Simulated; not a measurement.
**AcBr2 (CdCl2 type): how the settings move a single-point run**

Aim: see which settings change the result for AcBr2 (CdCl2 type), by how much, and at what cost.

Method: reference: DFT PBE, scalar-relativistic, plane waves, PAW.

## 1. The starting structure

The structure is trigonal, space group R-3m (No. 166). Conventional cell: a = 4.172 Å, b = 4.172 Å, c = 30.296 Å, α = 90.00°, β = 90.00°, γ = 120.00°. Ac (site symmetry -3m) is surrounded by 6 Br at 3.17 Å. Br (site symmetry 3m) is surrounded by 3 Ac at 3.17 Å.

As a file:

```xyz
3
Lattice="2.0862 1.2045 10.0987 -2.0862 1.2045 10.0987 0.0000 -2.4089 10.0987" Properties=species:S:1:pos:R:3 pbc="T T T"
Ac    0.0000    0.0000    0.0000
Br    0.0000    0.0000    8.0439
Br    0.0000    0.0000   22.2521
```

## 2. Reference

Input file input.yaml:

```yaml
crystal:
  lattice:
    - [2.0861704756, 1.2044510857, 10.09865988]
    - [-2.0861704756, 1.2044510857, 10.09865988]
    - [0.0, -2.4089021713, 10.09865988]
  atoms:
    - { symbol: Ac, position: [0.0, 0.0, 0.0] }
    - { symbol: Br, position: [0.265510277, 0.265510277, 0.265510277] }
    - { symbol: Br, position: [0.734489723, 0.734489723, 0.734489723] }
basis:
  ecutwfc: 600
  ecutrho_ratio: 5
kpoints:
  mp_grid: { grid: [10, 10, 10] }
  band_path:
    path:
      - [[0.0, 0.0, 0.0], [0.5, 0.5, 0.5], [0.82385003, 0.17614997, 0.5]]
      - [[0.5, -0.17614997, 0.17614997], [0.5, 0.0, 0.0], [0.0, 0.0, 0.0], [0.33807498, -0.33807498, 0.0]]
      - [[0.66192502, 0.0, 0.33807498], [0.5, 0.0, 0.5], [0.0, 0.0, 0.0]]
    npoints: 14
hamiltonian:
  xc: pbe
scf:
  occupations: { method: gaussian, width: 0.05 }
  n_extra_bands: 13
output:
  forces: true
  stress: true
  eigenvalues: true
  populations: true
  hubbard: { sites: [{ species: Ac, l: f }] }
  dos: { projected: true, de: 0.02, nscf_kmesh: { grid: [15, 15, 15] } }
  bader: true
  write_density: true
  write_potential: true
  elf: true
  volumetric_format: npy
```

Run with:

```
$ dft run input.yaml --threads 2 --pin off --max-ram 3072MiB --backend cpu --events-out ev --progress --plain --runs-dir out
```

From the output:

```text
[...]
Basis set: ecut = 600 eV, 5129 PW (Γ), FFT grids on a1−a2, a2, −a2+a3, exchange–correlation on 80×192×80 points (8 copies of the dense FFT grid, shifted against one another)
[...]
k-points: 116 of 1000
[...]
SCF iter   1: F=—  HF=-21613.099716 eV  |F-HF|=—  |Δ(HF+E_count)|=         —  Δρ=7.33e-2  dr2=4.33e1  ethr=3.10e-3  ⟨swp⟩=13.2  Hψ=29069  notcnv=0  defer=62
preconditioner: auto → LDOS  [metal: Δε(μ)=0.032 eV  Ē_g=7.414 eV  σ=0.050 eV  W_gap=0.35  n_scr=30 (ndim 8)  ℏωp=12.4 eV  f_vac=0.304  D(μ)=5.15/eV (n_scr^D=42)  β→1.0]
SCF iter   2: F=—  HF=-21606.750169 eV  |F-HF|=—  |Δ(HF+E_count)|=    6.35e0  Δρ=4.56e-2  dr2=4.12e0  ethr=3.10e-3  ⟨swp⟩=3.5  Hψ=8303  notcnv=0  defer=695
[...]
SCF iter  10: F=—  HF=-21605.995857 eV  |F-HF|=—  |Δ(HF+E_count)|=   2.60e-5  Δρ=4.73e-6  dr2=5.02e-8  ethr=2.86e-10  ⟨swp⟩=19.6  Hψ=41108  notcnv=0
SCF iter  11: F=-21605.995857 eV  HF=-21605.995857 eV  |F-HF|=6.62e-10  |Δ(HF+E_count)|=   2.73e-8  Δρ=7.60e-7  dr2=7.22e-10  ethr=1.43e-10  ⟨swp⟩=9.1  Hψ=21874  notcnv=0
[...]
SCF converged after 11 iterations
Free energy (F): -21605.995857 eV
[...]
E sigma→0 (E₀):  -21605.993041 eV
[...]
Fermi energy:    4.815142 eV
[...]
  P = ⅓ Tr σ = 0.0182 GPa (0.182 kbar)
[...]
```

Wall time 1.8 min (2 threads of Intel Xeon Platinum 8259CL at 2.50GHz (Skylake/Cascade Lake), shared host); peak memory 1.9 GiB.

## 3. Changing settings: ecutrho_ratio 4

Input file input.yaml:

```yaml
crystal:
  lattice:
    - [2.086170475603, 1.204451085682, 10.09865988]
    - [-2.086170475603, 1.204451085682, 10.09865988]
    - [0.0, -2.408902171313, 10.09865988]
  atoms:
    - { symbol: Ac, position: [0.0, 0.0, 0.0] }
    - { symbol: Br, position: [0.265510277, 0.265510277, 0.265510277] }
    - { symbol: Br, position: [0.734489723, 0.734489723, 0.734489723] }
basis:
  ecutwfc: 600
  ecutrho_ratio: 4
kpoints:
  mp_grid: { grid: [10, 10, 10] }
hamiltonian:
  xc: pbe
scf:
  occupations: { method: gaussian, width: 0.05 }
output:
  forces: true
  stress: true
  write_density: true
  write_potential: true
  elf: true
  volumetric_format: npy
```

Run with:

```
$ dft run input.yaml --threads 2 --pin off --max-ram 3072MiB --backend cpu --events-out ev --progress --plain --runs-dir out
```

The log of the run, cut to the lines that bear on the results:

```text
Warning: basis.ecutrho_ratio = 4 (ecutrho = 2400 eV) is below the records' recommended 2950 eV
Warning: RAYON_NUM_THREADS=2 ignored (pool sized by the plan → 2); use --threads N
[...]
Pseudopotentials: kind: paw
Pseudopotential: Ac, paw, valence charge 21, recommended cutoff 590 eV (normal), Ac.paw
Pseudopotential: Br, paw, valence charge 7, recommended cutoff 420 eV (normal), Br.paw
Functional definition: PBE
[...]
Crystal: 3 atoms, lattice volume = 152.249 Å³
Basis set: ecut = 600 eV, 5129 PW (Γ), FFT grids on a1−a2, a2, −a2+a3, exchange–correlation on 72×180×72 points (8 copies of the dense FFT grid, shifted against one another)
Bands: 22, of which v1, the nominal top of the filled ones, is band 18 counted from 1 (17 counted from 0)
Symmetry: 12 space group operations
Space group: R-3m (ITA 166), of the structure as read, at distance tolerance 5.3e-5 Å
k-points: 116 of 1000
[...]
SCF iter   1: F=—  HF=-21613.094741 eV  |F-HF|=—  |Δ(HF+E_count)|=         —  Δρ=7.33e-2  dr2=4.33e1  ethr=3.10e-3  ⟨swp⟩=15.7  Hψ=21510  notcnv=0
[...]
SCF iter  11: F=-21605.996170 eV  HF=-21605.996170 eV  |F-HF|=3.93e-10  |Δ(HF+E_count)|=   4.79e-8  Δρ=1.26e-6  dr2=3.60e-9  ethr=1.81e-10  ⟨swp⟩=8.7  Hψ=19356  notcnv=0
[...]
WARN: The output density's exchange-correlation potential varies sharply where the density is thin. Do not read a vacuum level from v_tot or v_xc, or from such a field of the output density. On a cell that repeats whose density bears no net charge and no dipole along the vacuum's axis use [...]
SCF converged after 11 iterations
Free energy (F): -21605.996170 eV
[...]
E sigma→0 (E₀):  -21605.993354 eV
Entropy (-TS):   -0.005632 eV (-1.877 meV/atom)
Fermi energy:    4.815156 eV
[...]
--- Forces (eV/Å), atoms counted from 1 ---
  atom   1  Ac     0.00000000     0.00000000     0.00000000
  atom   2  Br    -0.00000000     0.00000000     0.00145381
  atom   3  Br     0.00000000    -0.00000000    -0.00145381
[...]
--- Stress (GPa, compression-positive) ---
        0.042562       0.000000       0.000000
        0.000000       0.042562      -0.000000
        0.000000      -0.000000      -0.030402
  P = ⅓ Tr σ = 0.0182 GPa (0.182 kbar)
--- Band table (eV; the first three rows and the last of 116) ---
  k-point 0: bands = ["-70.7501", "-70.7501", "-70.7426", "-70.7426", "-70.7377", "-31.5315", "-12.6079", "-11.6939", "-10.9897", "-10.9897", "-10.1638", "-0.8544", "0.3895", "0.5013", "0.5013", "0.9583", "0.9583", "4.6114", "6.0956", "6.1427", "6.1427", "6.9478"]
[...]
```

Run time: 40 s. Hardware: 2 threads of Intel Xeon Platinum 8259CL at 2.50GHz (Skylake/Cascade Lake), shared host; peak memory 1 GiB.

Changing the numerical grids hardly moves the energy: -0.1 meV/atom.

## 4. Variant: dispersion d3bjatm

Input file input.yaml:

```yaml
crystal:
  lattice:
    - [2.086170475603, 1.204451085682, 10.09865988]
    - [-2.086170475603, 1.204451085682, 10.09865988]
    - [0.0, -2.408902171313, 10.09865988]
  atoms:
    - { symbol: Ac, position: [0.0, 0.0, 0.0] }
    - { symbol: Br, position: [0.265510277, 0.265510277, 0.265510277] }
    - { symbol: Br, position: [0.734489723, 0.734489723, 0.734489723] }
basis:
  ecutwfc: 600
  ecutrho_ratio: 5
kpoints:
  mp_grid: { grid: [10, 10, 10] }
hamiltonian:
  xc: pbe
  dispersion: d3bjatm
scf:
  occupations: { method: gaussian, width: 0.05 }
output:
  forces: true
  stress: true
```

Run with:

```
$ dft run input.yaml --threads 2 --pin off --max-ram 3072MiB --backend cpu --events-out ev --progress --plain --runs-dir out
```

The log of the run, cut to the lines that bear on the results:

```text
Warning: RAYON_NUM_THREADS=2 ignored (pool sized by the plan → 2); use --threads N
[...]
[... 4 set-up lines as earlier in the session ...]
[...]
Crystal: 3 atoms, lattice volume = 152.249 Å³
Basis set: ecut = 600 eV, 5129 PW (Γ), FFT grids on a1−a3, a2−a3, a3, exchange–correlation on 80×80×192 points (8 copies of the dense FFT grid, shifted against one another)
Bands: 22, of which v1, the nominal top of the filled ones, is band 18 counted from 1 (17 counted from 0)
[... 2 set-up lines as earlier in the session ...]
k-points: 116 of 1000
[...]
SCF iter   1: F=—  HF=-21614.231394 eV  |F-HF|=—  |Δ(HF+E_count)|=         —  Δρ=7.33e-2  dr2=4.33e1  ethr=3.10e-3  ⟨swp⟩=15.7  Hψ=21675  notcnv=0
[...]
SCF iter  11: F=-21607.127554 eV  HF=-21607.127554 eV  |F-HF|=8.73e-10  |Δ(HF+E_count)|=   3.16e-8  Δρ=9.46e-7  dr2=1.20e-9  ethr=1.78e-10  ⟨swp⟩=3.0  Hψ=10285  notcnv=0
[...]
SCF converged after 11 iterations
Free energy (F): -21607.127554 eV
[...]
E sigma→0 (E₀):  -21607.124738 eV
Entropy (-TS):   -0.005632 eV (-1.877 meV/atom)
Fermi energy:    4.815135 eV
[...]
--- Forces (eV/Å), atoms counted from 1 ---
  atom   1  Ac    -0.00000000    -0.00000000     0.00000000
  atom   2  Br    -0.00000000     0.00000000     0.06721485
  atom   3  Br     0.00000000    -0.00000000    -0.06721485
[...]
--- Stress (GPa, compression-positive) ---
       -1.196887       0.000000       0.000000
        0.000000      -1.196887       0.000000
        0.000000       0.000000      -0.574732
  P = ⅓ Tr σ = -0.9895 GPa (-9.895 kbar)
```

Wall time 34 s (2 threads of Intel Xeon Platinum 8259CL at 2.50GHz (Skylake/Cascade Lake), shared host); peak memory 1.1 GiB.

The energy moves by -377.2 meV/atom, nearly all of it the dispersion term itself (-377.2 meV/atom); that offset belongs to the model and is no gain or loss of stability; the pressure goes from 0.0 to -1.0 GPa and the largest force goes from 0.00 to 0.07 eV/Å.

## 5. Again, with mp_grid.grid [12, 12, 12], dispersion d4, mixing.algorithm msr1, mixing.beta 0.1, mixing.ndim 4

Input file input.yaml:

```yaml
crystal:
  lattice:
    - [2.086170475603, 1.204451085682, 10.09865988]
    - [-2.086170475603, 1.204451085682, 10.09865988]
    - [0.0, -2.408902171313, 10.09865988]
  atoms:
    - { symbol: Ac, position: [0.0, 0.0, 0.0] }
    - { symbol: Br, position: [0.265510277, 0.265510277, 0.265510277] }
    - { symbol: Br, position: [0.734489723, 0.734489723, 0.734489723] }
basis:
  ecutwfc: 600
  ecutrho_ratio: 5
kpoints:
  mp_grid: { grid: [12, 12, 12] }
hamiltonian:
  xc: pbe
  dispersion: d4
scf:
  occupations: { method: gaussian, width: 0.05 }
  mixing: { algorithm: msr1, beta: 0.1, ndim: 4 }
output:
  forces: true
  stress: true
```

Run with:

```
$ dft run input.yaml --threads 2 --pin off --max-ram 3072MiB --backend cpu --events-out ev --progress --plain --runs-dir out
```

The log of the run, cut to the lines that bear on the results:

```text
Warning: RAYON_NUM_THREADS=2 ignored (pool sized by the plan → 2); use --threads N
[...]
[... 4 set-up lines as earlier in the session ...]
[...]
Crystal: 3 atoms, lattice volume = 152.249 Å³
Basis set: ecut = 600 eV, 5129 PW (Γ), FFT grids on a1−a3, a2−a3, a3, exchange–correlation on 80×80×192 points (8 copies of the dense FFT grid, shifted against one another)
Bands: 22, of which v1, the nominal top of the filled ones, is band 18 counted from 1 (17 counted from 0)
[... 2 set-up lines as earlier in the session ...]
k-points: 189 of 1728
[...]
SCF iter   1: F=—  HF=-21614.456071 eV  |F-HF|=—  |Δ(HF+E_count)|=         —  Δρ=7.32e-2  dr2=4.32e1  ethr=3.10e-3  ⟨swp⟩=15.5  Hψ=35056  notcnv=0
[...]
SCF iter  12: F=-21607.353735 eV  HF=-21607.353735 eV  |F-HF|=3.10e-9  |Δ(HF+E_count)|=   6.39e-8  Δρ=6.92e-6  dr2=9.28e-8  ethr=2.86e-10  ⟨swp⟩=12.8  Hψ=29258  notcnv=0
[...]
SCF converged after 12 iterations
Free energy (F): -21607.353735 eV
[...]
E sigma→0 (E₀):  -21607.351444 eV
Entropy (-TS):   -0.004584 eV (-1.528 meV/atom)
Fermi energy:    4.731228 eV
[...]
--- Forces (eV/Å), atoms counted from 1 ---
  atom   1  Ac    -0.00000000    -0.00000000    -0.00000000
  atom   2  Br    -0.00000000     0.00000000     0.17899840
  atom   3  Br     0.00000000    -0.00000000    -0.17899840
[...]
--- Stress (GPa, compression-positive) ---
       -1.414256       0.000000       0.000000
        0.000000      -1.414256       0.000000
        0.000000       0.000000      -1.072676
  P = ⅓ Tr σ = -1.3004 GPa (-13.004 kbar)
```

It took 50 s on 2 threads of Intel Xeon Platinum 8259CL at 2.50GHz (Skylake/Cascade Lake), shared host; peak memory 1.3 GiB.

The energy moves by -452.6 meV/atom, nearly all of it the dispersion term itself (-452.3 meV/atom); that offset belongs to the model and is no gain or loss of stability; the pressure goes from 0.0 to -1.3 GPa and the largest force goes from 0.00 to 0.18 eV/Å.

## 6. Variant: mp_grid.grid [12, 12, 12], occupations.method tetrahedron_uncorrected, width left to its default

Input file input.yaml:

```yaml
crystal:
  lattice:
    - [2.086170475603, 1.204451085682, 10.09865988]
    - [-2.086170475603, 1.204451085682, 10.09865988]
    - [0.0, -2.408902171313, 10.09865988]
  atoms:
    - { symbol: Ac, position: [0.0, 0.0, 0.0] }
    - { symbol: Br, position: [0.265510277, 0.265510277, 0.265510277] }
    - { symbol: Br, position: [0.734489723, 0.734489723, 0.734489723] }
basis:
  ecutwfc: 600
  ecutrho_ratio: 5
kpoints:
  mp_grid: { grid: [12, 12, 12] }
hamiltonian:
  xc: pbe
scf:
  occupations: { method: tetrahedron_uncorrected }
output:
  forces: true
  stress: true
  write_density: true
  write_potential: true
  elf: true
  volumetric_format: npy
```

Run with:

```
$ dft run input.yaml --threads 2 --pin off --max-ram 3072MiB --backend cpu --events-out ev --progress --plain --runs-dir out
```

The log of the run, cut to the lines that bear on the results:

```text
Warning: RAYON_NUM_THREADS=2 ignored (pool sized by the plan → 2); use --threads N
[...]
[... 4 set-up lines as earlier in the session ...]
[...]
Crystal: 3 atoms, lattice volume = 152.249 Å³
Basis set: ecut = 600 eV, 5129 PW (Γ), FFT grids on a1−a2, a2, −a2+a3, exchange–correlation on 80×192×80 points (8 copies of the dense FFT grid, shifted against one another)
Bands: 22, of which v1, the nominal top of the filled ones, is band 18 counted from 1 (17 counted from 0)
[... 2 set-up lines as earlier in the session ...]
k-points: 189 of 1728
[...]
SCF iter   1: F=—  HF=-21613.087399 eV  |F-HF|=—  |Δ(HF+E_count)|=         —  Δρ=7.33e-2  dr2=4.33e1  ethr=3.10e-3  ⟨swp⟩=16.1  Hψ=35803  notcnv=0
[...]
SCF iter   9: F=-21605.974861 eV  HF=-21605.974861 eV  |F-HF|=4.84e-9  |Δ(HF+E_count)|=   2.42e-7  Δρ=2.20e-6  dr2=7.11e-9  ethr=2.86e-10  ⟨swp⟩=12.7  Hψ=37327  notcnv=0
[...]
WARN: The input density's exchange-correlation potential varies sharply where the density is thin. Do not read a vacuum level from v_tot or v_xc, or from such a field of the output density. On a cell that repeats whose density bears no net charge and no dipole along the vacuum's axis use [...]
SCF converged after 9 iterations
Free energy (F): -21605.974861 eV
[...]
E sigma→0 (E₀):  -21605.974861 eV
Fermi energy:    4.779492 eV
[...]
--- Forces (eV/Å), atoms counted from 1 ---
  atom   1  Ac     0.00000000     0.00000000     0.00000000
  atom   2  Br    -0.00000000     0.00000000     0.07456596
  atom   3  Br     0.00000000    -0.00000000    -0.07456596
[...]
--- Stress (GPa, compression-positive) ---
        0.080964       0.000000       0.000000
        0.000000       0.080964      -0.000000
        0.000000      -0.000000      -0.346320
  P = ⅓ Tr σ = -0.0615 GPa (-0.615 kbar)
--- Band table (eV; the first three rows and the last of 189) ---
  k-point 0: bands = ["-70.7235", "-70.7235", "-70.7157", "-70.7142", "-70.7142", "-31.5068", "-12.5993", "-11.6934", "-10.9655", "-10.9655", "-10.1531", "-0.8512", "0.3871", "0.5070", "0.5070", "0.9626", "0.9626", "4.6220", "6.1039", "6.1605", "6.1605", "6.9641"]
[...]
```

Wall time 45 s (2 threads of Intel Xeon Platinum 8259CL at 2.50GHz (Skylake/Cascade Lake), shared host); peak memory 1.3 GiB.

Changing the k-point mesh and smearing moves the energy by +6.1 meV/atom (σ→0 values), and the largest force goes from 0.00 to 0.07 eV/Å.

## 7. All runs together

| run | ending | energy change | pressure (GPa) | gap (eV) | force (eV/Å) | cycles | time |
| --- | --- | --- | --- | --- | --- | --- | --- |
| reference | converged | 0 | 0.0 | 0.00 | 0.00 | 11 | 1.8 min (other work) |
| 1: ecutrho_ratio 4 | converged | -0.1 meV/atom | 0.0 | 0.00 | 0.00 | 11 | 40 s |
| 2: dispersion d3bjatm | converged | -377.2 meV/atom (with the dispersion term) | -1.0 | 0.00 | 0.07 | 11 | 34 s |
| 3: mp_grid.grid [12, 12, 12], dispersion d4, mixing.algorithm msr1, mixing.beta 0.1, mixing.ndim 4 | converged | -452.6 meV/atom (with the dispersion term) | -1.3 | 0.00 | 0.18 | 12 | 50 s |
| 4: mp_grid.grid [12, 12, 12], occupations.method tetrahedron_uncorrected, width left to its default | converged | +6.1 meV/atom (σ→0) | -0.1 | 0.00 | 0.07 | 9 | 45 s |

Times don't compare one to one where runs were asked for different outputs or read a saved state (see the inputs); cycles count all SCF loops of a run, searches for a lower state included, where those made up much of it.

Residual by cycle in the longest SCF loop of each run; runs are numbered as in the table. The quantity is the density residual dr2, in eV.

```
cycle  reference    run 1    run 2    run 3    run 4
    1       43.3     43.3     43.3     43.2     43.3
    2       4.12     4.09     4.14     34.6     6.94
    3       1.93     1.95     1.92     3.76     0.52
    4       1.05    0.995     1.05    0.871   0.0139
    5      0.208    0.194    0.221    0.112  0.00409
    6    0.00681  0.00499  0.00637  0.00377   3.8e-4
    7     8.6e-4  0.00102   9.8e-4   3.0e-4   1.9e-5
    8     1.1e-4   1.4e-4   1.3e-4   4.3e-5   7.7e-7
    9     1.4e-6   2.8e-6   1.7e-6   4.8e-6   7.1e-9
   10     5.0e-8   6.4e-8   6.2e-8   1.3e-6        -
   11    7.2e-10   3.6e-9   1.2e-9   2.8e-7        -
   12          -        -        -   9.3e-8        -
```

What this shows: Among the runs that keep the physical model, «mp_grid.grid [12, 12, 12], occupations.method tetrahedron_uncorrected, width left to its default» moves the energy most (+6.1 meV/atom) and «ecutrho_ratio 4» least (-0.1 meV/atom). The pressure spans -1.3 to 0.0 GPa over the reference and the variants of the same charge on sound settings (3 of 4 variants).
